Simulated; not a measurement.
# Ni2S3: a trial structure relaxed, part 3 of 3

Where does Ni2S3 go from the start given, A-type sesquioxide type (P-3m1, No. 164)?

DFT PBE, scalar-relativistic, plane waves, PAW. The steps go on from the part before.

## (4) Full relaxation

input.yaml reads:

```yaml
crystal:
  lattice:
    - [3.3373178407, 0.0, 0.0]
    - [-1.6686589203, 2.8902020305, 0.0]
    - [0.0, 0.0, 8.1844813788]
  atoms:
    - { symbol: Ni, position: [0.3333333333, 0.6666666667, 0.1859975007] }
    - { symbol: Ni, position: [0.6666666667, 0.3333333333, 0.8140024993] }
    - { symbol: S, position: [0.0, 0.0, 0.0] }
    - { symbol: S, position: [0.3333333333, 0.6666666667, 0.681571809] }
    - { symbol: S, position: [0.6666666667, 0.3333333333, 0.318428191] }
basis:
  ecutwfc: 420
kpoints:
  mp_grid: { grid: [12, 12, 6] }
hamiltonian:
  xc: pbe
scf:
  occupations: { method: gaussian, width: 0.1 }
output:
  forces: true
  stress: true
  eigenvalues: true
relax:
  adjacent_minimum: "off"
  f_tol: 0.01
  max_steps: 80
  cell: { stress_tol: 0.05 }
```

The run is started by

```console
dft run input.yaml --threads 1 --pin off --max-ram 2560MiB --backend cpu --events-out ev --progress --plain --runs-dir out
```

What it wrote:

```text
Warning: RAYON_NUM_THREADS=1 ignored (pool sized by the plan → 1); use --threads N
Engine: dft, aarch64-unknown-linux-gnu
Pseudopotentials: kind: paw
Pseudopotential: Ni, paw, valence charge 18, recommended cutoff 420 eV (normal), Ni.paw
Pseudopotential: S, paw, valence charge 6, recommended cutoff 420 eV (normal), S.paw
Functional definition: PBE
  parameter kappa = 0.804
  parameter beta = 0.06672455060314922
  exchange = pbe_x(kappa = kappa, mu = beta*pi^2/3)
  correlation = pbe_c(beta = beta)
Crystal: 5 atoms, lattice volume = 78.944 Å³
Basis set: ecut = 420 eV, 1563 PW (Γ), exchange–correlation on 48×48×120 points (8 copies of the dense FFT grid, shifted against one another)
Bands: 33, of which v1, the nominal top of the filled ones, is band 27 counted from 1 (26 counted from 0)
Symmetry: 12 space group operations
Space group: P-3m1 (ITA 164), of the structure as read, at distance tolerance 4.3e-5 Å
k-points: 100 of 864
Non-local potential: Ni, projectors of the file, l = 0: 3, l = 1: 2, l = 2: 3, l = 3: 1
Non-local potential: S, projectors of the file, l = 0: 2, l = 1: 2, l = 2: 2
PAW form: soft (Blöchl's): semilocal exchange-correlation on the pseudo side does not see the compensation charge
PAW one-centre angular grid: Ni, 590 points (default); XC on 64 Gauss nodes
PAW one-centre angular grid: S, 110 points (default); XC on 64 Gauss nodes
Initial density: superposition of atomic densities (neutral atoms: chi_scale 0, normalization atom), corrected by the library's trained network
Initial wavefunctions: pseudopotential atomic-orbital guess
Functional: x = pbe(κ = 0.804, μ = 0.2195149727645171), c = pbe(β = 0.06672455060314922)
SCF iter   1: F=—  HF=-14386.636114 eV  |F-HF|=—  |Δ(HF+E_count)|=         —  Δρ=7.63e-3  dr2=6.25e-2  ethr=1.77e-3  ⟨swp⟩=5.7  Hψ=13691  notcnv=0
preconditioner: auto → LDOS  [metal: Δε(μ)=0.007 eV  Ē_g=8.159 eV  σ=0.100 eV  W_gap=0.04  n_scr=24 (ndim 8)  ℏωp=25.8 eV  f_vac=0.032  D(μ)=4.83/eV (n_scr^D=50)  β→1.0]
SCF iter   2: F=—  HF=-14386.628182 eV  |F-HF|=—  |Δ(HF+E_count)|=   7.93e-3  Δρ=2.88e-3  dr2=5.48e-3  ethr=1.16e-4  ⟨swp⟩=2.8  Hψ=6360  notcnv=0  defer=46
SCF iter   3: F=—  HF=-14386.627810 eV  |F-HF|=—  |Δ(HF+E_count)|=   3.72e-4  Δρ=1.79e-3  dr2=1.63e-3  ethr=1.02e-5  ⟨swp⟩=2.1  Hψ=4754  notcnv=0  defer=46
SCF iter   4: F=—  HF=-14386.627564 eV  |F-HF|=—  |Δ(HF+E_count)|=   2.45e-4  Δρ=2.68e-4  dr2=4.93e-5  ethr=3.02e-6  ⟨swp⟩=2.3  Hψ=4457  notcnv=0  defer=46
SCF iter   5: F=—  HF=-14386.627585 eV  |F-HF|=—  |Δ(HF+E_count)|=   2.02e-5  Δρ=6.06e-5  dr2=2.49e-6  ethr=9.13e-8  ⟨swp⟩=2.3  Hψ=5178  notcnv=0  defer=43
SCF iter   6: F=—  HF=-14386.627586 eV  |F-HF|=—  |Δ(HF+E_count)|=   9.08e-7  Δρ=1.92e-5  dr2=2.22e-7  ethr=4.62e-9  ⟨swp⟩=2.0  Hψ=4947  notcnv=0  defer=42
SCF iter   7: F=-14386.627586 eV  HF=-14386.627586 eV  |F-HF|=6.78e-8  |Δ(HF+E_count)|=   1.18e-8  Δρ=1.13e-5  dr2=7.38e-8  ethr=1.85e-10  ⟨swp⟩=8.3  Hψ=13388  notcnv=0
SCF 1 converged in 7 iterations: F = -14386.627586 eV  dr2 = 7.38e-8
relax step   1: F+E_penalty+E_count = -14386.62758552 eV  Δ(F+E_penalty+E_count) = +0.000e0 eV  max|allowed force component| = 4.993e-2 eV/Å  Δτ_max = 0.0000 Å  P = +0.094 GPa  Ω = 78.944 Å³  (7 SCF iters, dr2 threshold 1.00e-7 eV, accepted)
Crystal: 5 atoms, lattice volume = 78.846 Å³
Initial density: handed on by an earlier stage of this run
Initial wavefunctions: those handed on with the density
iter 1 solved again at ethr=8.63e-7 eV; its pass at ethr=3.10e-3 eV (dr2=4.66e-4 eV) is discarded
SCF iter   1: F=—  HF=-14386.628121 eV  |F-HF|=—  |Δ(HF+E_count)|=         —  Δρ=1.38e-3  dr2=4.52e-4  ethr=8.63e-7  ⟨swp⟩=2.0  Hψ=15122  notcnv=0
preconditioner: auto → LDOS  [metal: Δε(μ)=0.003 eV  Ē_g=8.165 eV  σ=0.100 eV  W_gap=0.02  n_scr=24 (ndim 8)  ℏωp=25.8 eV  f_vac=0.031  D(μ)=4.83/eV (n_scr^D=50)  β→1.0]
SCF iter   2: F=—  HF=-14386.628207 eV  |F-HF|=—  |Δ(HF+E_count)|=   8.53e-5  Δρ=4.05e-4  dr2=1.33e-4  ethr=8.37e-7  ⟨swp⟩=2.0  Hψ=5178  notcnv=0
SCF iter   3: F=—  HF=-14386.628168 eV  |F-HF|=—  |Δ(HF+E_count)|=   3.85e-5  Δρ=9.46e-5  dr2=6.39e-6  ethr=2.47e-7  ⟨swp⟩=2.0  Hψ=5107  notcnv=0
SCF iter   4: F=—  HF=-14386.628168 eV  |F-HF|=—  |Δ(HF+E_count)|=   1.02e-7  Δρ=2.12e-5  dr2=8.53e-7  ethr=1.18e-8  ⟨swp⟩=2.6  Hψ=5861  notcnv=0
SCF iter   5: F=-14386.628168 eV  HF=-14386.628168 eV  |F-HF|=2.88e-7  |Δ(HF+E_count)|=   1.05e-8  Δρ=2.32e-5  dr2=2.90e-7  ethr=7.09e-10  ⟨swp⟩=5.2  Hψ=14003  notcnv=0
SCF 2 converged in 5 iterations: F = -14386.628168 eV  dr2 = 2.90e-7
relax step   2: F+E_penalty+E_count = -14386.62816766 eV  Δ(F+E_penalty+E_count) = -5.821e-4 eV  max|allowed force component| = 2.348e-2 eV/Å  Δτ_max = 0.0074 Å  P = +0.039 GPa  Ω = 78.846 Å³  energy of the carried Pulay correction = +1.537e-5 eV  (5 SCF iters, dr2 threshold 3.83e-7 eV, accepted)
Crystal: 5 atoms, lattice volume = 79.076 Å³
iter 1 solved again at ethr=1.71e-6 eV; its pass at ethr=3.10e-3 eV (dr2=9.26e-4 eV) is discarded
SCF iter   1: F=—  HF=-14386.628354 eV  |F-HF|=—  |Δ(HF+E_count)|=         —  Δρ=1.18e-3  dr2=1.02e-3  ethr=1.71e-6  ⟨swp⟩=2.0  Hψ=15202  notcnv=0
preconditioner: auto → LDOS  [metal: Δε(μ)=0.014 eV  Ē_g=8.159 eV  σ=0.100 eV  W_gap=0.08  n_scr=24 (ndim 8)  ℏωp=25.7 eV  f_vac=0.033  D(μ)=4.86/eV (n_scr^D=50)  β→1.0]
SCF iter   2: F=—  HF=-14386.628273 eV  |F-HF|=—  |Δ(HF+E_count)|=   8.15e-5  Δρ=3.25e-4  dr2=1.32e-4  ethr=1.71e-6  ⟨swp⟩=2.0  Hψ=4779  notcnv=0
SCF iter   3: F=—  HF=-14386.628261 eV  |F-HF|=—  |Δ(HF+E_count)|=   1.16e-5  Δρ=2.18e-4  dr2=5.33e-5  ethr=2.44e-7  ⟨swp⟩=2.0  Hψ=5120  notcnv=0
SCF iter   4: F=—  HF=-14386.628283 eV  |F-HF|=—  |Δ(HF+E_count)|=   2.15e-5  Δρ=3.99e-5  dr2=6.10e-7  ethr=9.87e-8  ⟨swp⟩=2.1  Hψ=4637  notcnv=0
SCF iter   5: F=—  HF=-14386.628284 eV  |F-HF|=—  |Δ(HF+E_count)|=   1.43e-6  Δρ=1.70e-5  dr2=1.49e-7  ethr=1.13e-9  ⟨swp⟩=2.0  Hψ=5169  notcnv=0
SCF iter   6: F=-14386.628284 eV  HF=-14386.628284 eV  |F-HF|=2.62e-8  |Δ(HF+E_count)|=   1.19e-8  Δρ=6.85e-6  dr2=2.61e-8  ethr=6.66e-11  ⟨swp⟩=3.0  Hψ=13590  notcnv=0
SCF 3 converged in 6 iterations: F = -14386.628284 eV  dr2 = 2.61e-8
relax step   3: F+E_penalty+E_count = -14386.62828402 eV  Δ(F+E_penalty+E_count) = -1.164e-4 eV  max|allowed force component| = 9.877e-3 eV/Å  Δτ_max = 0.0062 Å  P = -0.003 GPa  Ω = 79.076 Å³  energy of the carried Pulay correction = -2.080e-5 eV  (6 SCF iters, dr2 threshold 3.60e-8 eV, accepted)
Initial wavefunctions: pseudopotential atomic-orbital guess (no wavefunctions were taken with the density)
iter 1 solved again at ethr=1.61e-7 eV; its pass at ethr=3.10e-3 eV (dr2=8.71e-5 eV) is discarded
SCF iter   1: F=—  HF=-14386.627728 eV  |F-HF|=—  |Δ(HF+E_count)|=         —  Δρ=2.11e-4  dr2=7.61e-7  ethr=1.61e-7  ⟨swp⟩=3.0  Hψ=22862  notcnv=0
preconditioner: auto → LDOS  [metal: Δε(μ)=0.014 eV  Ē_g=8.162 eV  σ=0.100 eV  W_gap=0.08  n_scr=24 (ndim 8)  ℏωp=25.7 eV  f_vac=0.032  D(μ)=4.86/eV (n_scr^D=50)  β→1.0]
SCF iter   2: F=—  HF=-14386.628301 eV  |F-HF|=—  |Δ(HF+E_count)|=   5.74e-4  Δρ=1.02e-5  dr2=6.39e-8  ethr=1.41e-9  ⟨swp⟩=2.1  Hψ=5648  notcnv=0
SCF iter   3: F=—  HF=-14386.628301 eV  |F-HF|=—  |Δ(HF+E_count)|=   2.12e-8  Δρ=1.15e-5  dr2=5.91e-8  ethr=1.18e-10  ⟨swp⟩=2.3  Hψ=5926  notcnv=0
SCF iter   4: F=—  HF=-14386.628301 eV  |F-HF|=—  |Δ(HF+E_count)|=   7.76e-9  Δρ=1.21e-6  dr2=9.03e-10  ethr=1.09e-10  ⟨swp⟩=2.0  Hψ=4648  notcnv=0
SCF iter   5: F=—  HF=-14386.628301 eV  |F-HF|=—  |Δ(HF+E_count)|=  4.60e-10  Δρ=3.60e-7  dr2=1.24e-10  ethr=1.67e-12  ⟨swp⟩=2.0  Hψ=5022  notcnv=0
SCF iter   6: F=-14386.628301 eV  HF=-14386.628301 eV  |F-HF|=7.28e-12  |Δ(HF+E_count)|=  1.46e-11  Δρ=8.86e-8  dr2=5.57e-12  ethr=1.00e-12  ⟨swp⟩=4.6  Hψ=12392  notcnv=0
SCF 4 converged in 6 iterations: F = -14386.628301 eV  dr2 = 5.57e-12
relax step   4: F+E_penalty+E_count = -14386.62830114 eV  Δ(F+E_penalty+E_count) = -1.712e-5 eV  max|allowed force component| = 9.802e-3 eV/Å  Δτ_max = 0.0000 Å  P = -0.003 GPa  Ω = 79.076 Å³  stress off target by 1.10e-2 GPa  SCF on the basis re-selected at this cell (its energy is not comparable with the rows above)  (6 SCF iters)
basis re-selected at this cell: Δ(F+E_penalty+E_count) = -1.712e-5 eV, ΔP = +0.000 GPa vs the last step (what re-selecting the basis moved, of the pressure what is left beyond the Pulay correction that the steps carried, after the strain that the cell walked since its last selection, with what the two solves' SCF thresholds leave and, on support functions, any second-order correction that the steps lacked; it is no measure of the basis error at this ecutwfc). This SCF's stress stands 1.10e-2 GPa from its target on what of the cell is left free (relax.cell.stress_tol is 5.00e-2 GPa) and its largest allowed force component is 9.80e-3 eV/Å (relax.f_tol is 1.00e-2 eV/Å): within both
SCF converged after 6 iterations
Free energy (F): -14386.628301 eV
Harris-Foulkes:  -14386.628301 eV  (|F-HF|=7.28e-12)
Internal energy: -14386.604019 eV  (E = F + TS)
E sigma→0 (E₀):  -14386.616160 eV
Entropy (-TS):   -0.024282 eV (-4.856 meV/atom)
Fermi energy:    9.601450 eV
--- Per-component energies (eV) ---
  E_band       = -831.784872
  E_kinetic    = 882.010397
  E_local      = -11191.560410  (includes V_loc(G=0)·N_el)
  E_nonlocal   = 1358.390922
  E_hartree    = 4831.973224
  E_xc         = -459.493799
  E_vxc        = -479.281646  (∫ρ·V_xc dr)
  E_paw        = -5060.314457  (= ΣΔE_a)
  E_vpaw       = -1065.291763  (= ΣTr[D̂ρ^β])
  E_aug_tail   = 0.001054  (compensation charges beyond the density's cutoff)
  E_ewald      = -4747.610950
  E_smearing   = -0.024282  (= −TS)
  E_closure    = -0.000000  (closes the sum)
  Σ components = -14386.628301   (vs F -14386.628301, Δ=0.00e0)
--- Forces (eV/Å), atoms counted from 1 ---
  atom   1  Ni     0.00000000     0.00000000     0.00980213
  atom   2  Ni     0.00000000     0.00000000    -0.00980213
  atom   3  S      0.00000000    -0.00000000     0.00000000
  atom   4  S     -0.00000000     0.00000000     0.00702575
  atom   5  S      0.00000000    -0.00000000    -0.00702575
  max |Σ_I F_I| component: 5.09e-17 eV/Å
--- Stress (GPa, compression-positive) ---
        0.001632      -0.000000       0.000000
        0.000000       0.001632       0.000000
        0.000000       0.000000      -0.011049
  P = ⅓ Tr σ = -0.0026 GPa (-0.026 kbar)
--- Band table (eV; the first three rows and the last of 100) ---
  k-point 0: bands = ["-93.9463", "-93.9463", "-54.3646", "-54.3646", "-54.3645", "-54.3645", "-54.2970", "-54.2959", "-5.3644", "-4.1865", "-3.4085", "3.9250", "4.9528", "5.5367", "5.5367", "5.9132", "5.9132", "7.4577", "7.4577", "7.6225", "7.6225", "7.7919", "8.4356", "9.3171", "9.3171", "10.0419", "10.8398", "10.8398", "11.5758", "11.5758", "15.2392", "16.0790", "16.4371"]
  k-point 1: bands = ["-93.9463", "-93.9463", "-54.3646", "-54.3646", "-54.3645", "-54.3645", "-54.2970", "-54.2959", "-5.3430", "-4.2776", "-3.3228", "3.6663", "5.2937", "5.5323", "5.5323", "5.9194", "5.9194", "7.4581", "7.4581", "7.6226", "7.6226", "7.7610", "8.4703", "9.3027", "9.3027", "9.8662", "10.8708", "10.8708", "11.5584", "11.5584", "15.2241", "16.2335", "16.5580"]
  k-point 2: bands = ["-93.9463", "-93.9463", "-54.3646", "-54.3646", "-54.3645", "-54.3645", "-54.2970", "-54.2959", "-5.2937", "-4.4342", "-3.1829", "3.3324", "5.5239", "5.5239", "5.8258", "5.9315", "5.9315", "7.4587", "7.4587", "7.6227", "7.6227", "7.6782", "8.5752", "9.2746", "9.2746", "9.4767", "10.9367", "10.9367", "11.5188", "11.5188", "15.1721", "16.6521", "16.7848"]
  k-point 99: bands = ["-93.9460", "-93.9460", "-54.3684", "-54.3684", "-54.3682", "-54.3680", "-54.2958", "-54.2958", "-2.9130", "-2.8095", "-2.8095", "3.8471", "3.8471", "4.1557", "4.7818", "5.4294", "5.5187", "5.5187", "6.6810", "6.6810", "7.6337", "7.8002", "7.8002", "8.1673", "8.4351", "8.4351", "9.3734", "9.3734", "9.4788", "10.5310", "16.1474", "16.1474", "17.4326"]
--- Relaxed structure (3 steps of the walk, 3 accepted, 1 SCFs on fresh bases) ---
  F+E_penalty+E_count = -14386.62830114 eV   max|allowed force component| = 9.802e-3 eV/Å   (the final SCF, on the basis selected at the relaxed cell)
  cell:  # Å, volume = 79.0762 Å³
    - [3.3317923963745866, -2.8819827203623934e-11, 8.272823579781848e-19]
    - [-1.665896198162335, 2.8854168554106336, -4.1364117898910052e-19]
    - [2.0288379402663324e-18, -1.7558005201787456e-29, 8.225443271138463]
  atoms:
    - { symbol: Ni, position: [0.3333333333333333, 0.6666666666666665, 0.18642129906945082] }
    - { symbol: Ni, position: [0.6666666666666665, 0.3333333333333333, 0.813578700930549] }
    - { symbol: S, position: [-1.5498378706889098e-34, -5.553043018519034e-36, 2.1195276715641454e-20] }
    - { symbol: S, position: [0.3333333333333333, 0.6666666666666665, 0.6814236342302684] }
    - { symbol: S, position: [0.6666666666666665, 0.3333333333333333, 0.3185763657697314] }
```

It took 61 s on 1 thread of Arm Neoverse V1, shared host; peak memory 0.48 GiB.

The steps of the relaxation:

| step | energy from step 1 (eV/cell) | largest force component (eV/Å) | pressure (GPa) | volume (Å³) |
| --- | --- | --- | --- | --- |
| 1 | 0.0000 | 0.0499 | 0.09 | 78.94 |
| 2 | -0.0006 | 0.0235 | 0.04 | 78.85 |
| 3 | -0.0007 | 0.0099 | 0.00 | 79.08 |
| 4 | -0.0007 | 0.0098 | 0.00 | 79.08 |

Step 1 is the start. Step 4 repeats the geometry before it on a plane-wave basis chosen anew for that cell, so its energy need not be comparable with the rows above.

|  | before | after | change |
| --- | --- | --- | --- |
| a (Å) | 3.337 | 3.332 | -0.2 % |
| b (Å) | 3.337 | 3.332 | -0.2 % |
| c (Å) | 8.184 | 8.225 | +0.5 % |
| volume (Å³/atom) | 15.79 | 15.82 | +0.2 % |
| shortest distance (Å) | 2.211 | 2.210 | -0.1 % |
| space group (0.01 Å) | P-3m1 | P-3m1 | same |

The run keeps the 12 symmetry operations of the start, so it could not have lowered the symmetry.

## (5) Changing settings: hubbard.sites [{species: Ni, l: d, u_eff: 4.0}], hubbard.double_counting amf, mixing.algorithm msr1, mixing.beta 0.05, dr2_threshold 1.0e-06

input.yaml reads:

```yaml
crystal:
  lattice:
    - [3.3317923964, 0.0, 0.0]
    - [-1.6658961982, 2.8854168554, 0.0]
    - [0.0, 0.0, 8.2254432711]
  atoms:
    - { symbol: Ni, position: [0.3333333333, 0.6666666667, 0.1864212991] }
    - { symbol: Ni, position: [0.6666666667, 0.3333333333, 0.8135787009] }
    - { symbol: S, position: [0.0, 0.0, 0.0] }
    - { symbol: S, position: [0.3333333333, 0.6666666667, 0.6814236342] }
    - { symbol: S, position: [0.6666666667, 0.3333333333, 0.3185763658] }
basis:
  ecutwfc: 420
kpoints:
  mp_grid: { grid: [12, 12, 6] }
hamiltonian:
  xc: pbe
  hubbard: { sites: [{ species: Ni, l: d, u_eff: 4.0 }], double_counting: amf }
scf:
  occupations: { method: gaussian, width: 0.1 }
  mixing: { algorithm: msr1, beta: 0.05 }
  convergence: { dr2_threshold: 1.0e-06 }
output:
  forces: true
  eigenvalues: true
  stress: true
```

The run is started by

```console
dft run input.yaml --threads 1 --pin off --max-ram 2560MiB --backend cpu --events-out ev --progress --plain --runs-dir out
```

What it wrote, cut to the lines that bear on the results:

```text
Warning: scf.convergence.dr2_threshold = 1e-6 eV is looser than this run's default, which is 1e-7 eV or tighter. The error in the forces grows as the threshold's square root, so leave the key out unless less accurate forces are enough
Warning: output.stress: scf.convergence.dr2_threshold = 1e-6 eV is looser than the 5e-10 eV advised for a printed stress (1e-10 eV for each atom of the cell: 5). What an SCF threshold leaves in a stress goes as its square root, and in the free energy as the threshold itself, and one [...]
Warning: RAYON_NUM_THREADS=1 ignored (pool sized by the plan → 1); use --threads N
[...]
Entropy (-TS):   -0.021319 eV (-4.264 meV/atom)
Fermi energy:    9.678476 eV
[...]
DFT+U double counting: amf (around mean field; hamiltonian.hubbard.double_counting)
--- Forces (eV/Å), atoms counted from 1 ---
  atom   1  Ni    -0.00000000    -0.00000000    -0.40687591
  atom   2  Ni    -0.00000000     0.00000000     0.40687591
  atom   3  S     -0.00000000     0.00000000     0.00000000
  atom   4  S     -0.00000000     0.00000000    -0.28428840
  atom   5  S      0.00000000    -0.00000000     0.28428840
[...]
--- Stress (GPa, compression-positive) ---
        1.441550       0.000000      -0.000000
       -0.000000       1.441550       0.000000
       -0.000000       0.000000       1.543749
  P = ⅓ Tr σ = 1.4756 GPa (14.756 kbar)
--- Band table (eV; the first three rows and the last of 100) ---
[...]
Occupation matrices written to <dir>
```

Run time: 23 s. Hardware: 1 thread of Arm Neoverse V1, shared host; peak memory 0.61 GiB.

| run | ending | energy change | pressure (GPa) | gap (eV) | force (eV/Å) | cycles | time |
| --- | --- | --- | --- | --- | --- | --- | --- |
| step 4 | converged | 0 | 0.0 | 0.00 | 0.01 | - | 61 s |
| variant | converged | -126.6 meV/atom (U changed: no physical gain or loss) | 1.5 | 0.00 | 0.41 | 12 | 23 s |

Changing the Hubbard U, mixing and convergence setting moves the energy by -126.6 meV/atom, and the pressure goes from 0.0 to 1.5 GPa and the largest force goes from 0.01 to 0.41 eV/Å. The U term adds an energy of its own, so the shift says nothing about which run is better.

## (6) Results

What follows sums up all 3 parts. Changes of volume or cell count from the first structure of part 1.

Formation energies count from the elements, computed with the same settings in runs not shown here.

```
                          quantity                                                                       value
                              cell  a = 3.332 Å, b = 3.332 Å, c = 8.225 Å, α = 90.00°, β = 90.00°, γ = 120.00°
                       space group                                                             P-3m1 (No. 164)
                            volume                                                               15.82 Å³/atom
                   gap on the mesh                                                                none (metal)
formation energy from the elements                                                              -0.199 eV/atom
```

**Reading.** The space group stayed P-3m1, and from the first guess the volume went from 16.15 to 15.82 Å³/atom. With -0.20 eV/atom it lies under the elements, which doesn't yet make it stable against other compounds of them. A spin-polarised run here lost its starting moments, which speaks against magnetism, though one start doesn't rule it out. Layers here are held mostly by dispersion, which this level lacks, so their spacing and the stiffness across them are unreliable there.
